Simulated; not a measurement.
# Ga2BiP: a single-point run

Wanted: a converged single-point run for Ga2BiP, and a check of what comes out. The structure is shown as the input types it. The cell is built on a prototype (ordering on zincblende) and needn't be the phase found in nature.

Computed with an electronic-structure code (density functional or hybrid calculation with the settings of its input, plane waves (as first typed), unless a step's input says otherwise).

3 further runs of the same task are left out: 3 that didn't finish.

## (1) The system as given

The structure is trigonal, space group R3m (No. 160). The conventional cell has a = 4.166 Å, b = 4.166 Å, c = 20.595 Å, α = 90.00°, β = 90.00°, γ = 120.00°. P (site symmetry 3m) is surrounded by 4 Ga at 2.36 to 2.49 Å. Bi (site symmetry 3m) is surrounded by 4 Ga at 2.65 to 2.75 Å. Ga (site symmetry 3m) has 3 P at 2.49 Å and 1 Bi at 2.75 Å as nearest neighbours. Ga (site symmetry 3m) is surrounded by 1 P at 2.36 Å and 3 Bi at 2.65 Å.

Structure file:

```
CELL_PARAMETERS angstrom
2.08306 1.20265 6.86497
-2.08306 1.20265 6.86497
0.00000 -2.40531 6.86497
ATOMIC_POSITIONS crystal
P 0.99986 0.99986 0.99986
Bi 0.50125 0.50125 0.50125
Ga 0.63467 0.63467 0.63467
Ga 0.11422 0.11422 0.11422
```

## (2) Running it

File input.yaml:

```yaml
crystal:
  lattice:
    - [2.0830587632, 1.2026545376, 6.864970599]
    - [-2.0830587632, 1.2026545376, 6.864970599]
    - [0.0, -2.4053090753, 6.864970599]
  atoms:
    - { symbol: P, position: [-0.0001383377, -0.0001383377, -0.0001383377] }
    - { symbol: Bi, position: [0.5012464727, 0.5012464727, 0.5012464727] }
    - { symbol: Ga, position: [0.6346737684, 0.6346737684, 0.6346737684] }
    - { symbol: Ga, position: [0.1142180966, 0.1142180966, 0.1142180966] }
kpoints:
  mp_grid: { grid: [6, 6, 6] }
hamiltonian:
  xc: pbesol
scf:
  occupations: { method: fermi_dirac, width: 0.02 }
  n_extra_bands: 5
  max_iter: 66
output:
  forces: true
  stress: true
  eigenvalues: true
basis:
  ecutwfc: 40
```

The run is started by

```
dft run input.yaml --threads 4 --pin off --max-ram 3686MiB --backend cpu --events-out ev --progress --plain --runs-dir out
```

What happens when this is run?

The run converged and reported no error, with warnings (cutoff below recommended). It gives a pressure of -1610 GPa and a largest force of 9.9 eV/Å, which is large.

Look at the input: basis.ecutwfc is 40. The basis cutoff is far too low: the plane waves can't represent the orbitals near the cores. The potentials' recommended cutoff is 420 eV.

To check: delete basis.ecutwfc (the default then holds).

Of two timed runs behind this (inputs of 4 atoms), the shorter took 0.82 s of wall time and the longer 2.7 s, on 4 threads (processor not recorded). Among them: PBEsol single point, 2.7 s. The program was a development build.
